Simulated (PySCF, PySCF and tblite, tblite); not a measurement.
# allyl butyrate (C₇H₁₂O₂): a path driven as rotation about a bond, and NMR exchange

How fast is rotation about a bond in allyl butyrate (C₇H₁₂O₂) (`C=CCOC(=O)CCC`), and when do the exchanging lines merge?

Programs: PySCF 2.14.0 with density-fitted response routines of our own, and tblite 0.8.0. All values are computed, except where a source is named. Atoms count from 0 throughout.

## (1) The starting structure

21 atoms, charge 0, multiplicity 1; geometry from: force field or distance geometry start.

Bonds of the start (Å): C0–C1 1.35, C0–H10 1.08, C0–H9 1.10, C1–C2 1.49, C1–H11 1.08, C2–H12 1.10, C2–H13 1.10, C2–O3 1.43, C4–C6 1.50, C4–O5 1.23, C6–C7 1.52, C6–H14 1.10, C6–H15 1.10, C7–C8 1.52, C7–H16 1.10, C7–H17 1.10, C8–H18 1.09, C8–H19 1.10, C8–H20 1.10, O3–C4 1.36.

## (2) GFN2-xTB relaxation, start minimum

What the job is given:

```
{"job": {"xc": "GFN2-xTB", "basis": "xTB", "kind": "relax"}, "charge": 0, "multiplicity": 1}
C      3.579600     0.837300     0.910000
C      3.284100     0.665800    -0.396900
C      1.996300     0.183800    -0.968900
O      1.030600    -0.058800     0.051200
C     -0.177600    -0.492700    -0.396300
O     -0.460200    -0.665400    -1.584000
C     -1.101100    -0.740900     0.761100
C     -2.558500    -0.887100     0.355700
C     -3.184200     0.426500    -0.073200
H      2.835200     0.644800     1.693500
H      4.547600     1.186600     1.222000
H      4.064600     0.871500    -1.114500
H      1.598500     0.962800    -1.637300
H      2.175200    -0.734400    -1.540300
H     -1.006000     0.085600     1.486100
H     -0.771400    -1.669000     1.258900
H     -2.661900    -1.616300    -0.459000
H     -3.133900    -1.290300     1.203000
H     -2.688300     0.849700    -0.946800
H     -3.130200     1.168100     0.739800
H     -4.247300     0.289500    -0.323200
```

Launch:

```bash
$ OMP_NUM_THREADS=1 python ens_run.py task.json out
```

This one command runs the whole study; its stages follow in the order run.

What it wrote:

```text
step      E/eV     max force
  0    -794.94843    2.456
  1    -795.00525    2.754
  2    -795.06313    0.442
  3    -795.06818    0.312
  4    -795.07175    0.139
  5    -795.07351    0.100
  6    -795.07556    0.081
  7    -795.07635    0.068
  8    -795.07705    0.056
  9    -795.07769    0.064
 10    -795.07840    0.060
 11    -795.07898    0.054
 12    -795.07948    0.053
 13    -795.08002    0.067
 14    -795.08073    0.075
 15    -795.08146    0.059
 16    -795.08202    0.045
 17    -795.08244    0.044
 18    -795.08283    0.049
 19    -795.08320    0.054
 20    -795.08346    0.038
 21    -795.08362    0.028
 22    -795.08376    0.029
 23    -795.08392    0.029
 24    -795.08406    0.025
 25    -795.08415    0.018
 26    -795.08421    0.016
 27    -795.08427    0.016
 28    -795.08433    0.016
 29    -795.08438    0.016
 30    -795.08444    0.018
 31    -795.08452    0.022
 32    -795.08462    0.028
 33    -795.08473    0.029
 34    -795.08482    0.027
 35    -795.08488    0.020
 36    -795.08495    0.021
 37    -795.08503    0.022
 38    -795.08511    0.027
 39    -795.08519    0.023
 40    -795.08526    0.019
 41    -795.08532    0.019
 42    -795.08538    0.028
 43    -795.08545    0.033
 44    -795.08551    0.025
 45    -795.08556    0.014
 46    -795.08560    0.015
 47    -795.08564    0.018
 48    -795.08569    0.020
 49    -795.08574    0.020
 50    -795.08580    0.018
 51    -795.08586    0.019
 52    -795.08592    0.024
 53    -795.08597    0.021
 54    -795.08603    0.015
 55    -795.08609    0.016
 56    -795.08614    0.017
 57    -795.08619    0.020
 58    -795.08626    0.018
 59    -795.08634    0.019
 60    -795.08642    0.019
 61    -795.08649    0.017
 62    -795.08657    0.021
 63    -795.08668    0.025
 64    -795.08679    0.028
 65    -795.08690    0.027
 66    -795.08706    0.043
 67    -795.08722    0.119
 68    -795.08759    0.057
 69    -795.08831    0.046
 70    -795.08868    0.115
 71    -795.08886    0.045
 72    -795.08916    0.039
 73    -795.08950    0.197
 74    -795.08976    0.032
 75    -795.08993    0.029
 76    -795.09010    0.080
 77    -795.09020    0.043
 78    -795.09039    0.028
 79    -795.09062    0.032
 80    -795.09087    0.056
 81    -795.09107    0.041
 82    -795.09142    0.033
 83    -795.09167    0.049
 84    -795.09200    0.051
 85    -795.09220    0.115
 86    -795.09250    0.038
 87    -795.09279    0.040
 88    -795.09312    0.034
 89    -795.09332    0.037
 90    -795.09368    0.049
 91    -795.09348    0.233
 92    -795.09415    0.037
 93    -795.09437    0.035
 94    -795.09485    0.035
 95    -795.09498    0.032
 96    -795.09524    0.030
 97    -795.09536    0.026
 98    -795.09551    0.027
 99    -795.09566    0.032
100    -795.09581    0.034
101    -795.09591    0.039
102    -795.09598    0.025
103    -795.09604    0.042
104    -795.09615    0.031
105    -795.09632    0.036
106    -795.09661    0.041
107    -795.09694    0.039
108    -795.09739    0.052
109    -795.09798    0.065
110    -795.09116    0.830
111    -795.09871    0.110
112    -795.09913    0.062
113    -795.09910    0.340
114    -795.10014    0.031
115    -795.10043    0.031
116    -795.10077    0.152
117    -795.10106    0.034
118    -795.10127    0.027
119    -795.10152    0.033
120    -795.10161    0.021
121    -795.10170    0.018
122    -795.10177    0.021
123    -795.10183    0.022
124    -795.10189    0.020
125    -795.10194    0.013
126    -795.10199    0.017
127    -795.10203    0.017
128    -795.10207    0.017
129    -795.10210    0.019
130    -795.10213    0.017
131    -795.10215    0.013
132    -795.10217    0.018
133    -795.10221    0.014
134    -795.10226    0.020
135    -795.10232    0.017
136    -795.10237    0.020
137    -795.10243    0.020
138    -795.10254    0.028
139    -795.10271    0.040
140    -795.10293    0.048
141    -795.10314    0.038
142    -795.10335    0.040
143    -795.10360    0.036
144    -795.10397    0.045
145    -795.10433    0.036
146    -795.10453    0.029
147    -795.10463    0.034
148    -795.10476    0.025
149    -795.10485    0.018
150    -795.10492    0.014
151    -795.10495    0.012
152    -795.10499    0.013
153    -795.10501    0.011
154    -795.10503    0.009
155    -795.10505    0.008
156    -795.10507    0.009
157    -795.10509    0.009
158    -795.10511    0.012
159    -795.10515    0.013
160    -795.10519    0.015
161    -795.10524    0.014
162    -795.10528    0.012
163    -795.10532    0.013
164    -795.10535    0.012
165    -795.10539    0.012
166    -795.10543    0.013
167    -795.10546    0.013
168    -795.10550    0.020
169    -795.10557    0.026
170    -795.10568    0.025
171    -795.10583    0.025
172    -795.10597    0.029
173    -795.10613    0.035
174    -795.10635    0.043
175    -795.10670    0.064
176    -795.10714    0.076
177    -795.10763    0.052
178    -795.10805    0.069
179    -795.10847    0.064
180    -795.10888    0.051
181    -795.10941    0.104
182    -795.10965    0.083
183    -795.11001    0.040
184    -795.11033    0.053
185    -795.11064    0.069
186    -795.11114    0.050
187    -795.11150    0.048
188    -795.11193    0.053
189    -795.11243    0.063
190    -795.11281    0.056
191    -795.11330    0.041
192    -795.11369    0.036
193    -795.11394    0.038
194    -795.11427    0.042
195    -795.11451    0.044
196    -795.11466    0.028
197    -795.11478    0.022
198    -795.11488    0.038
199    -795.11502    0.028
200    -795.11515    0.027
201    -795.11529    0.025
202    -795.11539    0.025
203    -795.11558    0.027
204    -795.11571    0.026
205    -795.11579    0.021
206    -795.11586    0.023
207    -795.11595    0.026
208    -795.11608    0.038
209    -795.11623    0.024
210    -795.11636    0.020
211    -795.11643    0.022
212    -795.11655    0.022
213    -795.11674    0.031
214    -795.11675    0.032
215    -795.11686    0.023
216    -795.11691    0.015
217    -795.11700    0.022
218    -795.11710    0.030
219    -795.11720    0.035
220    -795.11733    0.032
221    -795.11742    0.027
222    -795.11750    0.020
223    -795.11754    0.018
224    -795.11759    0.017
225    -795.11765    0.017
226    -795.11772    0.019
227    -795.11778    0.017
228    -795.11784    0.020
229    -795.11792    0.023
230    -795.11802    0.028
231    -795.11811    0.020
232    -795.11816    0.017
233    -795.11820    0.019
234    -795.11825    0.017
235    -795.11832    0.016
236    -795.11836    0.015
237    -795.11839    0.013
238    -795.11841    0.009
239    -795.11843    0.007
240    -795.11844    0.006
241    -795.11846    0.007
242    -795.11847    0.008
243    -795.11848    0.009
244    -795.11849    0.007
245    -795.11850    0.007
246    -795.11851    0.010
247    -795.11852    0.010
248    -795.11854    0.008
249    -795.11855    0.009
250    -795.11856    0.009
251    -795.11857    0.011
252    -795.11859    0.009
253    -795.11861    0.008
254    -795.11863    0.008
255    -795.11865    0.009
256    -795.11866    0.010
257    -795.11867    0.008
258    -795.11869    0.007
259    -795.11870    0.008
260    -795.11871    0.008
261    -795.11872    0.008
262    -795.11873    0.007
263    -795.11874    0.009
264    -795.11875    0.006
265    -795.11876    0.006
266    -795.11877    0.005
267    -795.11877    0.004
268    -795.11878    0.003
```

The energy fell by 0.170 eV, and the atoms moved 0.83 Å (root mean square).

## (3) Relaxed scan, rotation

What the job is given:

```
{"job": {"xc": "GFN2-xTB", "basis": "xTB", "coordinate": [["t", [5, 4, 3, 2], 0.5], ["t", [6, 4, 3, 2], 0.5]], "kind": "drive"}, "charge": 0, "multiplicity": 1}
C      3.298023     0.016653     0.709896
C      3.061025     0.549584    -0.472507
C      1.724949     1.035763    -0.950246
O      0.680929     0.834044    -0.004594
C      0.012009    -0.324764    -0.069676
O      0.210221    -1.169758    -0.901234
C     -1.016783    -0.412111     1.035286
C     -2.354401    -0.928936     0.503232
C     -3.014542     0.080686    -0.427249
H      2.519224    -0.104599     1.444338
H      4.279679    -0.321481     0.991414
H      3.848588     0.668773    -1.203674
H      1.759236     2.114675    -1.133470
H      1.466638     0.519887    -1.884434
H     -1.125878     0.570327     1.495191
H     -0.626997    -1.107439     1.782984
H     -2.176550    -1.860690    -0.036110
H     -3.016086    -1.139997     1.345332
H     -2.381323     0.269510    -1.291026
H     -3.185972     1.023731     0.088091
H     -3.970908    -0.296913    -0.780686
```

What it wrote:

```text
point  coordinate     E/eV
  0    101.600     -795.07912
  1    116.100     -794.97422
  2    130.900     -794.82777
  3    146.100     -794.68456
  4    161.400     -794.55624
  5    176.900     -794.48269
  6    192.400     -794.46741
  7    207.800     -794.50303
  8    222.800     -794.56196
  9    237.800     -794.64356
 10    252.700     -794.75095
 11    267.400     -794.78608
```

The highest point is number 6, 14.1 kcal/mol above the first.

## (4) Nudged elastic band, leg 1

Changed since step 3:

```diff
@@ -1,2 +1,2 @@
-{"job": {"xc": "GFN2-xTB", "basis": "xTB", "coordinate": [["t", [5, 4, 3, 2], 0.5], ["t", [6, 4, 3, 2], 0.5]], "kind": "drive"}, "charge": 0, "multiplicity": 1}
+{"job": {"xc": "GFN2-xTB", "basis": "xTB", "kind": "neb"}, "charge": 0, "multiplicity": 1}
 C      3.298023     0.016653     0.709896
```

What it wrote:

```text
image   E - E0 / eV
  0       0.0000
  1       0.0926
  2       0.3465
  3       0.6524
  4       0.4479
  5       0.3590
  6       0.3260
```

The highest point is number 3, 15.0 kcal/mol above the first.

## (5) Saddle search, leg 1

What the job is given:

```
{"job": {"xc": "GFN2-xTB", "basis": "xTB", "kind": "saddle"}, "charge": 0, "multiplicity": 1}
C      3.865069     0.153146     0.414088
C      3.065910     0.904887    -0.315855
C      1.598067     0.665001    -0.501590
O      1.208727    -0.538771     0.136792
C     -0.088461    -0.960050    -0.037796
O     -0.343634    -1.849622    -0.793592
C     -1.084085    -0.295003     0.883459
C     -2.529279    -0.643564     0.532318
C     -3.010253     0.109012    -0.702417
H      3.490628    -0.711172     0.933954
H      4.914627     0.370086     0.510829
H      3.430015     1.773042    -0.849089
H      1.037232     1.521640    -0.091683
H      1.375758     0.601955    -1.578276
H     -0.929885     0.786174     0.876430
H     -0.837252    -0.648678     1.889277
H     -2.591882    -1.716864     0.347300
H     -3.174081    -0.404197     1.380034
H     -2.373386    -0.116424    -1.554059
H     -2.996767     1.183800    -0.529404
H     -4.027070    -0.184401    -0.950718
```

What it wrote:

```text
step      E/eV     max force
  0    -794.46640   0.0244
  1    -794.47006   0.0456
  2    -794.47201   0.0962
  3    -794.47153   0.0151
  4    -794.47275   0.0332
  5    -794.47354   0.0185
  6    -794.47447   0.0191
  7    -794.47526   0.0393
  8    -794.47604   0.0209
  9    -794.47682   0.0418
 10    -794.47699   0.1022
 11    -794.47736   0.0052
 12    -794.47775   0.0202
 13    -794.47752   0.0047
 14    -794.47773   0.0098
 15    -794.47793   0.0041
 16    -794.47818   0.0047
 17    -794.47845   0.0124
 18    -794.47865   0.0135
 19    -794.47877   0.0158
 20    -794.47881   0.0046
 21    -794.47882   0.0000
lowest wavenumbers (cm-1): -118.6 24.1 27.0 89.3 120.4 158.4
```

Point group C1; 1 imaginary mode, 119i cm⁻¹, carried by O3, O5, C2. It was not shown to link both ends.

## (6) Saddle search, leg 1

What the job is given:

```
{"job": {"xc": "GFN2-xTB", "basis": "xTB", "kind": "saddle"}, "charge": 0, "multiplicity": 1}
C      3.861607     0.169134     0.412673
C      3.060462     0.906122    -0.330985
C      1.591824     0.660883    -0.507864
O      1.213027    -0.541625     0.139226
C     -0.082336    -0.972204    -0.017443
O     -0.334271    -1.893591    -0.735017
C     -1.079043    -0.274526     0.878181
C     -2.524918    -0.633617     0.543077
C     -3.010572     0.083265    -0.709993
H      3.488235    -0.688373     0.944993
H      4.909865     0.394174     0.508824
H      3.423707     1.765615    -0.878844
H      1.031370     1.518029    -0.096653
H      1.361689     0.591901    -1.582298
H     -0.924704     0.805453     0.831840
H     -0.833092    -0.592847     1.895613
H     -2.588804    -1.711356     0.388403
H     -3.164196    -0.367836     1.386943
H     -2.375167    -0.163825    -1.556270
H     -2.997005     1.161843    -0.566127
H     -4.027679    -0.216621    -0.948282
```

What it wrote:

```text
step      E/eV     max force
  0    -794.46741   0.0575
  1    -794.47013   0.0594
  2    -794.47176   0.1042
  3    -794.47219   0.1288
  4    -794.47240   0.2054
  5    -794.47353   0.2101
  6    -794.47562   0.0706
  7    -794.47635   0.1031
  8    -794.47728   0.0418
  9    -794.47739   0.1784
 10    -794.47786   0.0306
 11    -794.47818   0.0286
 12    -794.47851   0.0154
 13    -794.47865   0.0607
 14    -794.47870   0.0093
 15    -794.47876   0.0175
 16    -794.47882   0.0017
lowest wavenumbers (cm-1): -118.5 24.3 27.4 89.4 120.6 158.6
```

Point group C1; 1 imaginary mode, 118i cm⁻¹, carried by O3, O5, C2. It was not shown to link both ends.

## (7) Shieldings, start: PBE/pcSseg-1

What the job is given:

```
{"job": {"kind": "nmr", "xc": "PBE", "basis": "pcSseg-1", "pop": false}, "charge": 0, "multiplicity": 1}
C      3.298023     0.016653     0.709896
C      3.061025     0.549584    -0.472507
C      1.724949     1.035763    -0.950246
O      0.680929     0.834044    -0.004594
C      0.012009    -0.324764    -0.069676
O      0.210221    -1.169758    -0.901234
C     -1.016783    -0.412111     1.035286
C     -2.354401    -0.928936     0.503232
C     -3.014542     0.080686    -0.427249
H      2.519224    -0.104599     1.444338
H      4.279679    -0.321481     0.991414
H      3.848588     0.668773    -1.203674
H      1.759236     2.114675    -1.133470
H      1.466638     0.519887    -1.884434
H     -1.125878     0.570327     1.495191
H     -0.626997    -1.107439     1.782984
H     -2.176550    -1.860690    -0.036110
H     -3.016086    -1.139997     1.345332
H     -2.381323     0.269510    -1.291026
H     -3.185972     1.023731     0.088091
H     -3.970908    -0.296913    -0.780686
```

What it wrote:

```text
coarse grid: 17216 points
cycle   1  E = -423.4920118402  dE =  1.004e+00  |g| = 1.080e+00  |ddm| = 4.032e+00
cycle   2  E = -422.6293708444  dE =  8.626e-01  |g| = 2.298e+00  |ddm| = 2.753e+00
cycle   3  E = -423.6504727827  dE = -1.021e+00  |g| = 6.312e-01  |ddm| = 2.272e+00
cycle   4  E = -423.7294081928  dE = -7.894e-02  |g| = 1.481e-01  |ddm| = 5.318e-01
cycle   5  E = -423.7317173006  dE = -2.309e-03  |g| = 8.674e-02  |ddm| = 1.342e-01
cycle   6  E = -423.7332397223  dE = -1.522e-03  |g| = 1.635e-02  |ddm| = 6.904e-02
cycle   7  E = -423.7332889964  dE = -4.927e-05  |g| = 6.824e-03  |ddm| = 1.648e-02
cycle   8  E = -423.7332996595  dE = -1.066e-05  |g| = 2.446e-03  |ddm| = 6.678e-03
cycle   9  E = -423.7333010603  dE = -1.401e-06  |g| = 7.718e-04  |ddm| = 2.423e-03
final grid: 165336 points
cycle  10  E = -423.8360402811  dE = -1.832e-05  |g| = 2.350e-02  |ddm| = 4.429e-02
cycle  11  E = -423.8357032326  dE =  3.370e-04  |g| = 4.768e-02  |ddm| = 4.751e-02
cycle  12  E = -423.8361399331  dE = -4.367e-04  |g| = 8.669e-03  |ddm| = 3.465e-02
cycle  13  E = -423.8361541252  dE = -1.419e-05  |g| = 1.793e-03  |ddm| = 6.319e-03
cycle  14  E = -423.8361547054  dE = -5.803e-07  |g| = 3.770e-04  |ddm| = 1.479e-03
cycle  15  E = -423.8361547343  dE = -2.883e-08  |g| = 1.188e-04  |ddm| = 3.868e-04
cycle  16  E = -423.8361547372  dE = -2.889e-09  |g| = 5.282e-05  |ddm| = 1.256e-04
cycle  17  E = -423.8361547378  dE = -6.597e-10  |g| = 1.722e-05  |ddm| = 4.958e-05
converged SCF energy = -423.8361547378

GIAO shielding tensors (ppm)
atom      isotropic    diamagn.    paramagn.     s11        s22        s33       span
  0 C       66.921     254.902    -187.981    -43.088     69.248    174.602    217.690
  1 C       41.235     257.077    -215.842    -71.633     52.034    143.303    214.936
  2 C      114.009     246.629    -132.620     81.822    112.460    147.744     65.921
  3 O      108.954     405.334    -296.380    -66.600    190.726    202.734    269.335
  4 C        6.611     255.824    -249.213    -91.197     45.530     65.500    156.697
  5 O      -77.315     406.029    -483.343   -342.947   -222.454    333.457    676.404
  6 C      141.534     252.064    -110.530    126.027    139.419    159.155     33.127
  7 C      157.510     247.731     -90.222    152.498    153.666    166.365     13.867
  8 C      166.378     247.475     -81.097    152.062    163.575    183.496     31.434
  9 H       26.255      34.508      -8.253     23.430     24.833     30.501      7.071
 10 H       26.282      26.936      -0.655     23.972     25.579     29.293      5.321
 11 H       25.571      27.840      -2.269     24.222     25.315     27.177      2.955
 12 H       27.231      29.895      -2.664     22.437     27.181     32.074      9.638
 13 H       25.783      31.834      -6.051     21.815     26.235     29.299      7.484
 14 H       29.300      33.802      -4.502     25.529     30.040     32.330      6.801
 15 H       28.882      31.823      -2.941     24.606     28.180     33.861      9.255
 16 H       29.491      31.242      -1.751     25.689     28.149     34.635      8.946
 17 H       30.087      28.904       1.182     25.185     28.641     36.434     11.249
 18 H       30.735      31.888      -1.152     26.347     31.059     34.801      8.454
 19 H       30.929      30.009       0.920     27.308     28.890     36.589      9.281
 20 H       30.505      27.124       3.381     26.004     27.683     37.829     11.825
```

Run time: 57 s. Hardware: 1 thread of Arm Neoverse V1, shared host; peak memory 0.74 GiB.

Key values: HOMO -6.31 eV, LUMO -0.81 eV; dipole 1.53 D.

[end of part 1 of 3]
